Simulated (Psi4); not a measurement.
**LCCD/6-31G (fitted SCF) run of ZnH2O2 (SMILES [OH][Zn][OH])**

Aim: the energy change on altering one bond length of ZnH2O2 at LCCD/6-31G (fitted SCF), from 2 runs. 

The calculation is run with Psi4 1.11.

2 further runs of the same task are left out: 1 that didn't finish, 1 set aside as unsound or not needed.

**1. The system as given**

ZnH2O2 has 5 atoms, charge 0, and is taken as a singlet. As SMILES, `[OH][Zn][OH]`. The shape is that of a PBE0-D4/def2-TZVP optimisation.

Bond lengths: O1–Zn2 1.765 Å, Zn2–O3 1.765 Å, O1–H4 0.959 Å, O3–H5 0.959 Å. Angles: O1–Zn2–O3 174.6°, Zn2–O1–H4 115.0°, Zn2–O3–H5 115.0°.

**2. The energy at LCCD/6-31G (fitted SCF)**

h2o2zn.json reads:

```json
{
  "schema_name": "qcschema_input",
  "schema_version": 1,
  "molecule": {
    "schema_name": "qcschema_molecule",
    "schema_version": 2,
    "symbols": ["O", "Zn", "O", "H", "H"],
    "geometry": [-1.34737473, -0.52061955, -3.05417536, 0.08371487, -0.34827652, -0.04535343, 1.57754337, -0.48528167, 2.9345557, -2.93739029, 0.33618228, -3.19666071, 2.71780411, 0.87872265, 3.28358811],
    "molecular_charge": 0,
    "molecular_multiplicity": 1
  },
  "driver": "energy",
  "model": {
    "method": "lccd",
    "basis": "6-31G"
  },
  "keywords": {
    "scf_type": "disk_df",
    "freeze_core": true,
    "cc_type": "conv"
  }
}
```

Started as:

```
$ psi4 --qcschema h2o2zn.json -n 1 --memory 1600MB
```

stdout (excerpt; [...] marks lines left out):

```text
[...]
  Running in c1 symmetry.
[...]
  Nuclear repulsion =  178.092009552184152
[...]
  Multiplicity = 1
[...]
  Nalpha       = 24
  Nbeta        = 24
[...]
    Number of basis functions: 51
[...]
   @DF-RHF iter   1: -1926.70779488048743   -2.75868e+00   5.28791e-02 DIIS/ADIIS
[...]
   @DF-RHF iter  14: -1928.35674289651479   -4.54747e-12   2.36668e-09 DIIS
[...]
    Orbital Energies [Eh]
    ---------------------
    Doubly Occupied:
       1A   -353.328205     2A    -44.408433     3A    -38.977166
       4A    -38.977145     5A    -38.972287     6A    -20.522674
       7A    -20.522647     8A     -5.673802     9A     -3.880242
      10A     -3.880114    11A     -3.878092    12A     -1.283080
      13A     -1.270002    14A     -0.812201    15A     -0.811181
      16A     -0.806317    17A     -0.806191    18A     -0.798446
      19A     -0.604677    20A     -0.599528    21A     -0.479248
      22A     -0.468250    23A     -0.455847    24A     -0.453264
[...]
  @DF-RHF Final Energy: -1928.35674289651479
   => Energetics <=
    Nuclear Repulsion Energy =            178.0920095521841517
    One-Electron Energy =               -3047.5594262997688020
    Two-Electron Energy =                 941.1106738510699188
    Total Energy =                      -1928.3567428965147883
[...]
 Multipole Moments:
 ------------------------------------------------------------------------------------
     Multipole            Electronic (a.u.)      Nuclear  (a.u.)        Total (a.u.)
 ------------------------------------------------------------------------------------
 L = 1.  Multiply by 2.5417464519 to convert [e a0] to [Debye]
 Dipole X            :         -0.0375592           -0.1857750           -0.2233342
 Dipole Y            :          0.1849506            0.9176193            1.1025699
 Dipole Z            :          0.0173841            0.0852491            0.1026332
 Magnitude           :                                                    1.1296336
[...]
      * SCS-MP2 total energy:                -1928.803348500473
[...]
      * MP2 total energy:                    -1928.832793397016
[...]
```

The result, in JSON:

```text
{
 "driver": "energy",
 "model": {
  "method": "lccd",
  "basis": "6-31G"
 },
 "success": true,
 "return_result": -1928.804409734413,
 "properties": {
  "calcinfo_nbasis": 51,
  "calcinfo_nmo": 51,
  "calcinfo_nalpha": 24,
  "calcinfo_nbeta": 24,
  "calcinfo_natom": 5,
  "nuclear_repulsion_energy": 178.09200955218415,
  "return_energy": -1928.804409734413,
  "scf_one_electron_energy": -3047.559426299769,
  "scf_two_electron_energy": 941.1106738510699,
  "scf_dipole_moment": [-0.2233342074659292, 1.102569903724564, 0.10263324285201453],
  "scf_total_energy": -1928.3567428965148,
  "scf_iterations": 14,
  "mp2_same_spin_correlation_energy": -0.14383268843440788,
  "mp2_opposite_spin_correlation_energy": -0.33221781206713247,
  "mp2_singles_energy": 0.0,
  "mp2_doubles_energy": -0.47605050050154035,
  "mp2_correlation_energy": -0.47605050050154035,
  "mp2_total_energy": -1928.8327933970163
 }
}
```

It took 3.3 s on 1 thread of AMD EPYC 7B13 (Zen 3), shared host; peak memory 0.24 GiB.

**3. The distorted shape, same level**

h2o2zn.xyz reads:

```xyz
5
H2O2Zn
O     -1.243103    -0.339339    -2.730725
Zn     0.044300    -0.184300    -0.024000
O      0.834800    -0.256800     1.552900
H     -2.084503     0.114061    -2.806125
H      1.438200     0.465000     1.737600
```

calc.py reads:

```python
import psi4

psi4.set_memory('1600 MB')
psi4.set_num_threads(1)
psi4.set_output_file('h2o2zn.out', False)

with open('h2o2zn.xyz') as f:
    atoms = ''.join(f.readlines()[2:])
molecule = psi4.geometry('0 1\n' + atoms + '')

psi4.set_options({
    'basis': '6-31G',
    'scf_type': 'disk_df',
    'freeze_core': True,
    'cc_type': 'conv',
})

result = psi4.energy('lccd')
print(f'lccd energy: {result:.10f} Eh')
for k, v in sorted(psi4.core.scalar_variables().items()):
    print(f'{k:45s} {v:18.10f}')
```

Started as:

```
$ python calc.py
```

h2o2zn.out (excerpt; [...] marks lines left out):

```text
[...]
  Running in c1 symmetry.
[...]
  Nuclear repulsion =  143.201980317609724
[...]
  Multiplicity = 1
[...]
  Nalpha       = 24
  Nbeta        = 24
[...]
    Number of basis functions: 51
[...]
   @DF-RHF iter   1: -1926.43932631508164   -3.25567e+00   5.32977e-02 ADIIS/DIIS
[...]
   @DF-RHF iter  17: -1928.20602392555975   -4.54747e-12   2.25296e-09 DIIS
[...]
    Orbital Energies [Eh]
    ---------------------
    Doubly Occupied:
       1A   -353.396814     2A    -44.472743     3A    -39.041944
       4A    -39.041673     5A    -39.037998     6A    -20.560569
       7A    -20.470660     8A     -5.740405     9A     -3.949057
      10A     -3.948351    11A     -3.944876    12A     -1.313033
      13A     -1.173072    14A     -0.874442    15A     -0.874186
      16A     -0.873603    17A     -0.872026    18A     -0.864875
      19A     -0.639619    20A     -0.508697    21A     -0.503403
      22A     -0.494653    23A     -0.383132    24A     -0.326883
[...]
  @DF-RHF Final Energy: -1928.20602392555975
   => Energetics <=
    Nuclear Repulsion Energy =            143.2019803176097241
    One-Electron Energy =               -2976.2025812236802267
    Two-Electron Energy =                 904.7945769805104419
    Total Energy =                      -1928.2060239255597480
[...]
 Multipole Moments:
 ------------------------------------------------------------------------------------
     Multipole            Electronic (a.u.)      Nuclear  (a.u.)        Total (a.u.)
 ------------------------------------------------------------------------------------
 L = 1.  Multiply by 2.5417464519 to convert [e a0] to [Debye]
 Dipole X            :          1.3691959           -0.8535092            0.5156867
 Dipole Y            :          0.2695004            0.8372057            1.1067062
 Dipole Z            :          2.7238497           -1.3186412            1.4052085
 Magnitude           :                                                    1.8615430
[...]
      * SCS-MP2 total energy:                -1928.671785255060
[...]
      * MP2 total energy:                    -1928.698456953982
[...]
```

Standard output:

```text
lccd energy: -1928.6734601694 Eh
CURRENT CORRELATION ENERGY                         -0.4674362439
CURRENT ENERGY                                  -1928.6734601694
CURRENT REFERENCE ENERGY                        -1928.2060239256
DD SOLVATION ENERGY                                 0.0000000000
HF KINETIC ENERGY                                1928.0119727701
HF POTENTIAL ENERGY                             -3856.2179966957
HF TOTAL ENERGY                                 -1928.2060239256
HF VIRIAL RATIO                                     2.0001006483
LCCD CORRELATION ENERGY                            -0.4674362439
LCCD DOUBLES ENERGY                                -0.4674362453
LCCD OPPOSITE-SPIN CORRELATION ENERGY              -0.3610139276
LCCD SAME-SPIN CORRELATION ENERGY                  -0.1064223177
LCCD SINGLES ENERGY                                 0.0000000000
LCCD TOTAL ENERGY                               -1928.6734601694
MP2 CORRELATION ENERGY                             -0.4924330284
MP2 DOUBLES ENERGY                                 -0.4924330284
MP2 OPPOSITE-SPIN CORRELATION ENERGY               -0.3480196000
MP2 SAME-SPIN CORRELATION ENERGY                   -0.1444134284
MP2 SINGLES ENERGY                                  0.0000000000
MP2 TOTAL ENERGY                                -1928.6984569540
NUCLEAR REPULSION ENERGY                          143.2019803176
ONE-ELECTRON ENERGY                             -2976.2025812237
PCM POLARIZATION ENERGY                             0.0000000000
PE ENERGY                                           0.0000000000
SCF ITERATION ENERGY                            -1928.2060239256
SCF ITERATIONS                                     17.0000000000
SCF TOTAL ENERGY                                -1928.2060239256
TWO-ELECTRON ENERGY                               904.7945769805
```

Run time: 3.6 s. Hardware: 1 thread of AMD EPYC 7B13 (Zen 3), shared host; peak memory 0.24 GiB.

**4. What came out**

Level: LCCD/6-31G (fitted SCF), 11 core orbitals frozen.

| quantity | value |
| --- | --- |
| first shape: total energy | -1928.80441 Eh |
| first shape: HOMO energy (Hartree–Fock orbitals) | -12.33 eV |
| first shape: LUMO energy (Hartree–Fock orbitals) | 1.57 eV |
| first shape: HOMO–LUMO gap (Hartree–Fock orbitals) | 13.91 eV |
| first shape: correlation energy (11 core orbitals frozen) | -447.7 mEh |
| distorted shape: total energy | -1928.67346 Eh |
| distorted shape: HOMO energy (Hartree–Fock orbitals) | -8.89 eV |
| distorted shape: LUMO energy (Hartree–Fock orbitals) | -0.64 eV |
| distorted shape: HOMO–LUMO gap (Hartree–Fock orbitals) | 8.26 eV |
| distorted shape: correlation energy (11 core orbitals frozen) | -467.4 mEh |
| energy change with the O1–Zn2 bond stretched from 1.765 to 3.001 Å | 3.563 eV |

One bond (distorted shape) is far stretched, which a spin-restricted single reference describes badly; a broken-symmetry solution may lie lower. With the O1–Zn2 bond stretched from 1.765 to 3.001 Å the energy rises by 3.56 eV (344 kJ/mol). The first shape isn't relaxed at this level, so the change isn't measured from a minimum. A restricted reference can't describe the breaking bond well at this length.
